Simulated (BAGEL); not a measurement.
# CH6B2O (SMILES BCOB): HF/cc-pVDZ (density fitting with qzvpp-jkfit)

What is the vertical singlet–triplet gap of CH6B2O at HF/cc-pVDZ (density fitting with qzvpp-jkfit)? 

The calculation is run with BAGEL 1.2.2.

## 1. The molecule

The species is CH6B2O (10 atoms), meant as a singlet with charge 0. As SMILES, `BCOB`. Geometry: relaxed at GFN2-xTB. This is one conformer, not always the lowest.

Bond lengths: B1–C2 1.569 Å, C2–O3 1.421 Å, O3–B4 1.319 Å, B1–H5 1.167 Å, B1–H6 1.166 Å, C2–H7 1.101 Å, C2–H8 1.099 Å, B4–H9 1.173 Å, B4–H10 1.185 Å. Some angles: B1–C2–O3 116.6°, C2–O3–B4 124.4°, B1–C2–H7 108.0°, B1–C2–H8 110.8°, O3–C2–H7 109.4°, O3–C2–H8 106.2°, C2–B1–H5 117.8°, C2–B1–H6 120.8°, O3–B4–H9 115.4°, O3–B4–H10 122.9°.

## 2. The energy at HF/cc-pVDZ (density fitting with qzvpp-jkfit)

Contents of hf.json:

```json
{ "bagel" : [

{
  "title" : "molecule",
  "basis" : "cc-pvdz.json",
  "df_basis" : "qzvpp-jkfit",
  "angstrom" : true,
  "geometry" : [
    { "atom" : "B", "xyz" : [      -0.714780,      -1.414140,       0.043980 ] },
    { "atom" : "C", "xyz" : [      -0.610500,       0.028570,      -0.564410 ] },
    { "atom" : "O", "xyz" : [       0.685350,       0.610680,      -0.600540 ] },
    { "atom" : "B", "xyz" : [       1.292280,       1.143570,       0.442450 ] },
    { "atom" : "H", "xyz" : [      -1.758260,      -1.936750,       0.031720 ] },
    { "atom" : "H", "xyz" : [       0.222690,      -1.940870,       0.495890 ] },
    { "atom" : "H", "xyz" : [      -1.290830,       0.685870,      -0.000880 ] },
    { "atom" : "H", "xyz" : [      -0.982530,       0.044050,      -1.598000 ] },
    { "atom" : "H", "xyz" : [       2.369850,       1.559220,       0.238780 ] },
    { "atom" : "H", "xyz" : [       0.786720,       1.219780,       1.511010 ] }
  ]
},

{
  "title" : "hf"
},

{
  "title" : "print",
  "file" : "orbitals.molden",
  "orbitals" : true
}

]}
```

The basis set cc-pVDZ is read from a file made from the Basis Set Exchange's data (not shown).

Started as:

```bash
$ BAGEL_NUM_THREADS=1 BAGEL hf.json > hf.out
```

The log of the run:

```text
* using 1 threads per process

  ===============================================================
  ===============================================================

  *** Geometry ***

  { "atom" : "B", "xyz" : [     -1.350738,     -2.672337,      0.083110 ] },
  { "atom" : "C", "xyz" : [     -1.153678,      0.053989,     -1.066580 ] },
  { "atom" : "O", "xyz" : [      1.295124,      1.154018,     -1.134856 ] },
  { "atom" : "B", "xyz" : [      2.442055,      2.161034,      0.836109 ] },
  { "atom" : "H", "xyz" : [     -3.322630,     -3.659927,      0.059942 ] },
  { "atom" : "H", "xyz" : [      0.420823,     -3.667713,      0.937096 ] },
  { "atom" : "H", "xyz" : [     -2.439315,      1.296106,     -0.001663 ] },
  { "atom" : "H", "xyz" : [     -1.856713,      0.083242,     -3.019782 ] },
  { "atom" : "H", "xyz" : [      4.478367,      2.946499,      0.451229 ] },
  { "atom" : "H", "xyz" : [      1.486685,      2.305050,      2.855395 ] },

  Number of auxiliary basis functions:      410

  Since a DF basis is specified, we compute 2- and 3-index integrals:
    o Being stored without compression. Storage requirement is 0.024 GB

  Number of basis functions:       86
  Number of electrons      :       30

    * METHOD: MOLECULE                             0.16

  *** RHF ***

  === Nuclear Repulsion ===
   102.9602261903

      * DIIS with orbital gradients will be used.

  === RHF iteration (cc-pvdz.json) ===
      0       -165.43475164          0.01446230           0.04
      1       -165.55180647          0.00915739           0.04
      2       -165.59596766          0.00181039           0.04
      3       -165.59852955          0.00036555           0.04
      4       -165.59860595          0.00008895           0.04
      5       -165.59861180          0.00002696           0.04
      6       -165.59861238          0.00000936           0.04
      7       -165.59861246          0.00000175           0.04
      8       -165.59861246          0.00000086           0.04
      9       -165.59861246          0.00000027           0.04
     10       -165.59861246          0.00000007           0.04
     11       -165.59861246          0.00000002           0.04
     12       -165.59861246          0.00000001           0.04
    * SCF iteration converged.

    * Permanent dipole moment:
           (    0.658356,     0.214832,    -0.021524) a.u.

    * METHOD: HF                                   0.63

    * METHOD: PRINT                                0.01

  ===============================================================
```

Wall time 0.98 s (1 thread of Arm Neoverse V2, shared host); peak memory 0.1 GiB.

## 3. The triplet

Contents of job.json:

```json
{ "bagel" : [

{
  "title" : "molecule",
  "basis" : "cc-pvdz.json",
  "df_basis" : "qzvpp-jkfit",
  "angstrom" : "true",
  "geometry" : [
    { "atom" : "B", "xyz" : [   -0.714780,   -1.414140,    0.043980 ] },
    { "atom" : "C", "xyz" : [   -0.610500,    0.028570,   -0.564410 ] },
    { "atom" : "O", "xyz" : [    0.685350,    0.610680,   -0.600540 ] },
    { "atom" : "B", "xyz" : [    1.292280,    1.143570,    0.442450 ] },
    { "atom" : "H", "xyz" : [   -1.758260,   -1.936750,    0.031720 ] },
    { "atom" : "H", "xyz" : [    0.222690,   -1.940870,    0.495890 ] },
    { "atom" : "H", "xyz" : [   -1.290830,    0.685870,   -0.000880 ] },
    { "atom" : "H", "xyz" : [   -0.982530,    0.044050,   -1.598000 ] },
    { "atom" : "H", "xyz" : [    2.369850,    1.559220,    0.238780 ] },
    { "atom" : "H", "xyz" : [    0.786720,    1.219780,    1.511010 ] }
  ]
},
{
  "title" : "uhf",
  "nopen" : 2
},
{
  "title" : "print",
  "file" : "orbitals.molden",
  "orbitals" : "true"
}

]}
```

The basis set cc-pVDZ is read from a file made from the Basis Set Exchange's data (not shown).

Started as:

```bash
$ BAGEL_NUM_THREADS=1 BAGEL job.json > job.out
```

The log of the run:

```text
* using 1 threads per process

  ===============================================================
  ===============================================================

  *** Geometry ***

  { "atom" : "B", "xyz" : [     -1.350738,     -2.672337,      0.083110 ] },
  { "atom" : "C", "xyz" : [     -1.153678,      0.053989,     -1.066580 ] },
  { "atom" : "O", "xyz" : [      1.295124,      1.154018,     -1.134856 ] },
  { "atom" : "B", "xyz" : [      2.442055,      2.161034,      0.836109 ] },
  { "atom" : "H", "xyz" : [     -3.322630,     -3.659927,      0.059942 ] },
  { "atom" : "H", "xyz" : [      0.420823,     -3.667713,      0.937096 ] },
  { "atom" : "H", "xyz" : [     -2.439315,      1.296106,     -0.001663 ] },
  { "atom" : "H", "xyz" : [     -1.856713,      0.083242,     -3.019782 ] },
  { "atom" : "H", "xyz" : [      4.478367,      2.946499,      0.451229 ] },
  { "atom" : "H", "xyz" : [      1.486685,      2.305050,      2.855395 ] },

  Number of auxiliary basis functions:      410

  Since a DF basis is specified, we compute 2- and 3-index integrals:
    o Being stored without compression. Storage requirement is 0.024 GB

  Number of basis functions:       86
  Number of electrons      :       30

    * METHOD: MOLECULE                             0.16

  *** Open-shell HF ***

  === Nuclear Repulsion ===
   102.9602261903

      * DIIS with orbital gradients will be used.

  === UHF iteration (cc-pvdz.json) ===
      0       -165.10374347          0.03263174           0.08
      1       -165.23556129          0.02678168           0.08
      2       -165.29370617          0.01797410           0.08
      3       -165.35471735          0.00386508           0.08
      4       -165.37188006          0.00332771           0.08
      5       -165.38179358          0.00271546           0.08
      6       -165.39655240          0.00147203           0.08
      7       -165.39859583          0.00150312           0.08
      8       -165.40099739          0.00100369           0.08
      9       -165.40337557          0.00072152           0.08
     10       -165.40396429          0.00028221           0.08
     11       -165.40407341          0.00033361           0.08
     12       -165.40415348          0.00017003           0.08
     13       -165.40422086          0.00008756           0.08
     14       -165.40423696          0.00005279           0.08
     15       -165.40424470          0.00003213           0.08
     16       -165.40424781          0.00001595           0.08
     17       -165.40424869          0.00000632           0.08
     18       -165.40424875          0.00000351           0.08
     19       -165.40424878          0.00000215           0.08
     20       -165.40424878          0.00000096           0.08
     21       -165.40424878          0.00000053           0.08
     22       -165.40424878          0.00000037           0.08
     23       -165.40424878          0.00000023           0.08
     24       -165.40424878          0.00000014           0.08
     25       -165.40424878          0.00000010           0.08
     26       -165.40424878          0.00000006           0.08
     27       -165.40424878          0.00000004           0.08
     28       -165.40424878          0.00000002           0.08
     29       -165.40424878          0.00000001           0.08
     30       -165.40424878          0.00000001           0.08
    * SCF iteration converged.

    * S^2 (UHF) is 2.0138

    * Permanent dipole moment:
           (    0.275836,    -1.149817,     0.310837) a.u.

    * METHOD: UHF                                  2.59

    * METHOD: PRINT                                0.01

  ===============================================================
```

Wall time 2.9 s (1 thread of Arm Neoverse V2, shared host); peak memory 0.1 GiB.

## 4. What came out

Level: HF/cc-pVDZ (density fitting with qzvpp-jkfit).

```
                                        quantity          value
                           singlet: total energy  -165.59861 Eh
                          singlet: dipole moment         1.76 D
                            singlet: HOMO energy      -11.95 eV
                            singlet: LUMO energy        2.09 eV
                          singlet: HOMO–LUMO gap       14.04 eV
                           triplet: total energy  -165.40425 Eh
                          triplet: dipole moment         3.11 D
                                   triplet: ⟨S²⟩          2.014
vertical energy of the triplet above the singlet       5.289 eV
```

**Reading.** At this shape the triplet lies 5.29 eV (122 kcal/mol) above the singlet.
